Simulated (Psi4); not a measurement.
# GeNH5 (SMILES [NH2][GeH3]) at B2PLYP/aug-cc-pVDZ (density fitting for correlation), part 2 of 2

Psi4 1.11.

### Step 3. The triplet at the same level

File calc.dat:

```
memory 1.6 GB

molecule m {
  0 3
  N
  Ge 1 1.842958
  H 1 1.011073 2 113.65651
  H 1 1.011076 3 108.01546 2 -126.99933
  H 2 1.536082 1 106.83582 3 178.04674
  H 2 1.547735 5 108.77853 1 -124.12079
  H 2 1.536045 5 111.07118 6 -119.64691
  units angstrom
  symmetry c1
}

set {
  basis                aug-cc-pVDZ
  reference            uks
  puream               true
  e_convergence        1e-09
  d_convergence        1e-08
  scf_type             pk
  dft_radial_points    99
  dft_spherical_points 590
  num_frozen_docc      10
  maxiter              200
}

energy('b2plyp')
```

Run with:

```sh
$ psi4 -i calc.dat -o calc.out -n 1
```

calc.out:

```text
Psi4 1.11 release

   => Loading Basis Set <=

    Name: AUG-CC-PVDZ
    Role: ORBITAL
    Keyword: BASIS

         ---------------------------------------------------------
                                   SCF
                              UKS Reference
                        1 Threads,   1525 MiB Core
         ---------------------------------------------------------

  ==> Geometry <==

    Molecular point group: c1
    Full point group: C1

    Geometry (in Angstrom), charge = 0, multiplicity = 3:

       Center              X                  Y                   Z               Mass
    ------------   -----------------  -----------------  -----------------  -----------------
         N           -0.007522112774    -0.003976356640    -1.533237842281    14.003074004430
         GE          -0.007522112774    -0.003976356640     0.309720157719    73.921177761000
         H           -0.007522112774     0.922133576118    -1.938933545703     1.007825032230
         H            0.760377551000    -0.522579316395    -1.937781726533     1.007825032230
         H           -0.057634205165    -1.473365489948     0.754615947582     1.007825032230
         H            1.229240603605     0.669206531082     0.952158024972     1.007825032230
         H           -1.268220806561     0.751508349266     0.756168256213     1.007825032230

  Running in c1 symmetry.

  Rotational constants: A =      2.09954  B =      0.31722  C =      0.31059 [cm^-1]
  Rotational constants: A =  62942.68549  B =   9510.00298  C =   9311.23719 [MHz]
  Nuclear repulsion =  124.522789579962875

  Charge       = 0
  Multiplicity = 3
  Electrons    = 44
  Nalpha       = 23
  Nbeta        = 21

  ==> Algorithm <==

  SCF Algorithm Type is PK.
  DIIS enabled.
  MOM disabled.
  Fractional occupation disabled.
  Guess Type is SAD.
  Energy threshold   = 1.00e-09
  Density threshold  = 1.00e-08
  Integral threshold = 1.00e-12

  ==> Primary Basis <==

  Basis Set: AUG-CC-PVDZ
    Blend: AUG-CC-PVDZ
    Number of shells: 48
    Number of basis functions: 104
    Number of Cartesian functions: 109
    Spherical Harmonics?: true
    Max angular momentum: 2

  ==> DFT Potential <==

   => LibXC <=

    Version 7.1.2

   => Composite Functional: B2PLYP <=

    B2PLYP Double Hybrid Exchange-Correlation Functional

    Deriv               =              1
    GGA                 =           TRUE
    Meta                =          FALSE

    Exchange Hybrid     =           TRUE
    MP2 Hybrid          =           TRUE

   => Exchange Functionals <=

    0.4700     XC_GGA_X_B88

   => Exact (HF) Exchange <=

    0.5300               HF

   => Correlation Functionals <=

    0.7300     XC_GGA_C_LYP

   => MP2 Correlation <=

    0.2700       MP2

   => LibXC Density Thresholds  <==

    XC_GGA_C_LYP:  1.00E-14
    XC_GGA_X_B88:  1.00E-15

   => Molecular Quadrature <=

    Radial Scheme          =       TREUTLER
    Pruning Scheme         =           NONE
    Nuclear Scheme         =       TREUTLER

    Blocking Scheme        =         OCTREE
    BS radius alpha        =              1
    Pruning alpha          =              1
    Radial Points          =             99
    Spherical Points       =            590
    Total Points           =         393420
    Total Blocks           =           2851
    Max Points             =            256
    Max Functions          =            104
    Weights Tolerance      =       1.00E-15

  ==> Integral Setup <==

  Using in-core PK algorithm.
   Calculation information:
      Number of atoms:                   7
      Number of AO shells:              48
      Number of primitives:            153
      Number of atomic orbitals:       109
      Number of basis functions:       104

      Integral cutoff                 1.00e-12
      Number of threads:                 1

  Performing in-core PK
  Using 29817060 doubles for integral storage.
  We computed 692067 shell quartets total.
  Whereas there are 692076 unique shell quartets.

  ==> DiskJK: Disk-Based J/K Matrices <==

    J tasked:                  Yes
    K tasked:                  Yes
    wK tasked:                  No
    Memory [MiB]:              892
    Schwarz Cutoff:          1E-12

  Cached 20.0% of DFT collocation blocks in 0.227 [GiB].

  Minimum eigenvalue in the overlap matrix is 4.4422859044E-04.
  Reciprocal condition number of the overlap matrix is 4.7905419177E-05.
    Using symmetric orthogonalization.

  ==> Pre-Iterations <==

  SCF Guess: Superposition of Atomic Densities via on-the-fly atomic UHF (no occupation information).

   -------------------------
    Irrep   Nso     Nmo
   -------------------------
     A        104     104
   -------------------------
    Total     104     104
   -------------------------

  ==> Iterations <==

                        Total Energy        Delta E     RMS |[F,P]|

   @UKS iter SAD: -2130.20138546175122   -2.13020e+03   0.00000e+00
   @UKS iter   1: -2133.03901491313900   -2.83763e+00   1.28398e-02 ADIIS/DIIS
   @UKS iter   2: -2133.41249564401915   -3.73481e-01   1.14302e-02 ADIIS/DIIS
   @UKS iter   3: -2133.95121619218980   -5.38721e-01   8.31305e-04 ADIIS/DIIS
   @UKS iter   4: -2133.95674240288463   -5.52621e-03   7.22508e-04 ADIIS/DIIS
   @UKS iter   5: -2133.96021770825291   -3.47531e-03   1.37155e-04 ADIIS/DIIS
   @UKS iter   6: -2133.96130581874922   -1.08811e-03   6.77820e-05 DIIS
   @UKS iter   7: -2133.96159687520321   -2.91056e-04   2.61923e-05 DIIS
   @UKS iter   8: -2133.96163632440357   -3.94492e-05   8.93601e-06 DIIS
   @UKS iter   9: -2133.96164120736239   -4.88296e-06   2.73946e-06 DIIS
   @UKS iter  10: -2133.96164149441438   -2.87052e-07   7.82648e-07 DIIS
   @UKS iter  11: -2133.96164152051097   -2.60966e-08   3.61348e-07 DIIS
   @UKS iter  12: -2133.96164152640222   -5.89125e-09   1.59440e-07 DIIS
   @UKS iter  13: -2133.96164152770416   -1.30194e-09   5.47098e-08 DIIS
   @UKS iter  14: -2133.96164152785150   -1.47338e-10   2.24091e-08 DIIS
   @UKS iter  15: -2133.96164152787787   -2.63753e-11   8.20840e-09 DIIS
  Energy and wave function converged.

  ==> Post-Iterations <==

   Electrons on quadrature grid:
      Nalpha   =   23.0000184615 ; deviation = 1.846e-05
      Nbeta    =   21.0000002511 ; deviation = 2.511e-07
      Ntotal   =   44.0000187126 ; deviation = 1.871e-05

   @Spin Contamination Metric:   7.374130895E-03
   @S^2 Expected:                2.000000000E+00
   @S^2 Observed:                2.007374131E+00
   @S   Expected:                1.000000000E+00
   @S   Observed:                1.000000000E+00

    Orbital Energies [Eh]
    ---------------------

    Alpha Occupied:

       1A   -401.552332     2A    -50.852202     3A    -45.193667
       4A    -45.192861     5A    -45.192610     6A    -15.003383
       7A     -6.689712     8A     -4.781679     9A     -4.777631
      10A     -4.777080    11A     -1.457843    12A     -1.452668
      13A     -1.451482    14A     -1.447527    15A     -1.447517
      16A     -1.128390    17A     -0.700352    18A     -0.678546
      19A     -0.575881    20A     -0.530413    21A     -0.429155
      22A     -0.427361    23A     -0.115883

    Alpha Virtual:

      24A      0.000285    25A      0.008286    26A      0.021638
      27A      0.025619    28A      0.046710    29A      0.050887
      30A      0.051152    31A      0.068654    32A      0.090869
      33A      0.094358    34A      0.110028    35A      0.114886
      36A      0.126156    37A      0.132708    38A      0.144398
      39A      0.144780    40A      0.147959    41A      0.199342
      42A      0.201788    43A      0.218913    44A      0.279295
      45A      0.279480    46A      0.286064    47A      0.331655
      48A      0.333309    49A      0.341732    50A      0.361674
      51A      0.370276    52A      0.392338    53A      0.429173
      54A      0.430986    55A      0.444764    56A      0.445091
      57A      0.449790    58A      0.478102    59A      0.484242
      60A      0.524811    61A      0.536304    62A      0.541925
      63A      0.548921    64A      0.563269    65A      0.590967
      66A      0.618362    67A      0.654493    68A      0.739344
      69A      0.747164    70A      0.813719    71A      0.825813
      72A      0.832072    73A      0.885020    74A      0.931982
      75A      0.938414    76A      0.999353    77A      1.088416
      78A      1.100929    79A      1.126048    80A      1.197347
      81A      1.207659    82A      1.618757    83A      1.623896
      84A      1.647776    85A      1.730521    86A      1.766568
      87A      1.796839    88A      1.831780    89A      1.862767
      90A      1.894124    91A      1.903702    92A      1.919337
      93A      1.993263    94A      2.024842    95A      2.105405
      96A      2.117177    97A      2.130315    98A      2.182227
      99A      2.184140   100A      2.406927   101A      2.421603
     102A      2.576199   103A      2.961872   104A      3.218031

    Beta Occupied:

       1A   -401.552210     2A    -50.851946     3A    -45.192973
       4A    -45.192685     5A    -45.192507     6A    -14.973308
       7A     -6.689188     8A     -4.780216     9A     -4.777441
      10A     -4.776710    11A     -1.456019    12A     -1.450978
      13A     -1.450791    14A     -1.447335    15A     -1.447279
      16A     -1.041903    17A     -0.685157    18A     -0.653855
      19A     -0.521287    20A     -0.426626    21A     -0.425797

    Beta Virtual:

      22A     -0.168321    23A     -0.010677    24A      0.004644
      25A      0.023118    26A      0.027558    27A      0.039292
      28A      0.049113    29A      0.053810    30A      0.054145
      31A      0.087984    32A      0.100433    33A      0.102849
      34A      0.115210    35A      0.136340    36A      0.140323
      37A      0.140775    38A      0.154236    39A      0.155527
      40A      0.164133    41A      0.206622    42A      0.213022
      43A      0.229816    44A      0.281956    45A      0.284382
      46A      0.289127    47A      0.332786    48A      0.347012
      49A      0.347325    50A      0.373693    51A      0.376170
      52A      0.410888    53A      0.435756    54A      0.438912
      55A      0.447755    56A      0.449675    57A      0.454875
      58A      0.487667    59A      0.489441    60A      0.536193
      61A      0.539455    62A      0.551902    63A      0.556027
      64A      0.567789    65A      0.603814    66A      0.635255
      67A      0.667016    68A      0.748165    69A      0.757638
      70A      0.825841    71A      0.829092    72A      0.843851
      73A      0.897227    74A      0.938431    75A      0.951245
      76A      1.012009    77A      1.098826    78A      1.109092
      79A      1.190081    80A      1.211620    81A      1.214002
      82A      1.622867    83A      1.633108    84A      1.656116
      85A      1.733269    86A      1.776290    87A      1.804459
      88A      1.841666    89A      1.871172    90A      1.899631
      91A      1.910767    92A      1.924976    93A      1.998055
      94A      2.040402    95A      2.116197    96A      2.126420
      97A      2.149230    98A      2.191216    99A      2.242004
     100A      2.472482   101A      2.477809   102A      2.597703
     103A      2.990659   104A      3.237089

    Final Occupation by Irrep:
              A
    DOCC [    21 ]
    SOCC [     2 ]
    NA   [    23 ]
    NB   [    21 ]

  @UKS Final Energy: -2133.96164152787787

   => Energetics <=

    Nuclear Repulsion Energy =            124.5227895799628755
    One-Electron Energy =               -3216.6577088588624065
    Two-Electron Energy =                 999.8915978333958492
    DFT Exchange-Correlation Energy =     -41.7183200823744258
    Empirical Dispersion Energy =           0.0000000000000000
    VV10 Nonlocal Energy =                  0.0000000000000000
    Total Energy =                      -2133.9616415278778732

  UHF NO Occupations:
  HONO-2 :   21  A 1.9981804
  HONO-1 :   22  A 1.0000000
  HONO-0 :   23  A 1.0000000
  LUNO+0 :   24  A 0.0018196
  LUNO+1 :   25  A 0.0012134
  LUNO+2 :   26  A 0.0003056
  LUNO+3 :   27  A 0.0002220

Computation Completed

Properties will be evaluated at   0.000000,   0.000000,   0.000000 [a0]

Properties computed using the SCF density matrix

 Multipole Moments:

 ------------------------------------------------------------------------------------
     Multipole            Electronic (a.u.)      Nuclear  (a.u.)        Total (a.u.)
 ------------------------------------------------------------------------------------

 L = 1.  Multiply by 2.5417464519 to convert [e a0] to [Debye]
 Dipole X            :         -1.0280809            0.6857412           -0.3423397
 Dipole Y            :         -0.5459082            0.3624981           -0.1834101
 Dipole Z            :          4.9739083           -4.2242803            0.7496279
 Magnitude           :                                                    0.8442617

 ------------------------------------------------------------------------------------

	total time  =         45 seconds =       0.75 minutes

   => Loading Basis Set <=

    Name: (AUG-CC-PVDZ AUX)
    Role: RIFIT
    Keyword: DF_BASIS_MP2

	 --------------------------------------------------------
	                          DF-MP2
	      2nd-Order Density-Fitted Moller-Plesset Theory
	              UMP2 Wavefunction,   1 Threads

	 --------------------------------------------------------

	 --------------------------------------------------------
	                 NBF =   104, NAUX =   317
	 --------------------------------------------------------
	   CLASS    FOCC     OCC    AOCC    AVIR     VIR    FVIR
	   ALPHA      10      23      13      81      81       0
	    BETA      10      21      11      83      83       0
	 --------------------------------------------------------

	-----------------------------------------------------------
	 ==================> DF-MP2 Energies <====================
	-----------------------------------------------------------
	 Reference Energy          =   -2133.9616415278778732 [Eh]
	 Singles Energy            =      -0.0000000000000000 [Eh]
	 Same-Spin Energy          =      -0.0865945232630129 [Eh]
	 Opposite-Spin Energy      =      -0.2780114319265896 [Eh]
	 Correlation Energy        =      -0.3646059551896025 [Eh]
	 Total Energy              =   -2134.3262474830676183 [Eh]
	-----------------------------------------------------------
	 ================> DF-SCS-MP2 Energies <==================
	-----------------------------------------------------------
	 SCS Same-Spin Scale       =       0.3333333333333333 [-]
	 SCS Opposite-Spin Scale   =       1.2000000000000000 [-]
	 SCS Same-Spin Energy      =      -0.0288648410876710 [Eh]
	 SCS Opposite-Spin Energy  =      -0.3336137183119074 [Eh]
	 SCS Correlation Energy    =      -0.3624785593995784 [Eh]
	 SCS Total Energy          =   -2134.3241200872776062 [Eh]
	-----------------------------------------------------------

    B2PLYP Energy Summary
    ---------------------
    DFT Reference Energy                  = -2133.9616415278778732
    Scaled MP2 Correlation                =    -0.0984436079011927
    @Final double-hybrid DFT total energy = -2134.0600851357789907

	total time  =          1 seconds =       0.02 minutes

    Psi4 run time: 0:00:45.37
```

It took 47 s on 1 thread of Intel Xeon 6975P-C (Granite Rapids), shared host; peak memory 0.89 GiB.

### Step 4. Outcome

This closing draws on all 2 parts.

At B2PLYP/aug-cc-pVDZ (density fitting for correlation), 10 core orbitals frozen:

| quantity | value |
| --- | --- |
| singlet: total energy | -2134.26428 Eh |
| singlet: HOMO energy (SCF part's orbitals) | -8.66 eV |
| singlet: LUMO energy (SCF part's orbitals) | 0.18 eV |
| singlet: HOMO–LUMO gap (SCF part's orbitals) | 8.84 eV |
| triplet: total energy | -2134.06009 Eh |
| triplet: HOMO energy (SCF part's orbitals) (highest over α and β) | -3.15 eV |
| triplet: ⟨S²⟩ | 2.007 |
| vertical energy of the triplet above the singlet | 5.556 eV |

What this shows: At this shape the triplet lies 5.56 eV (128 kcal/mol) above the singlet.
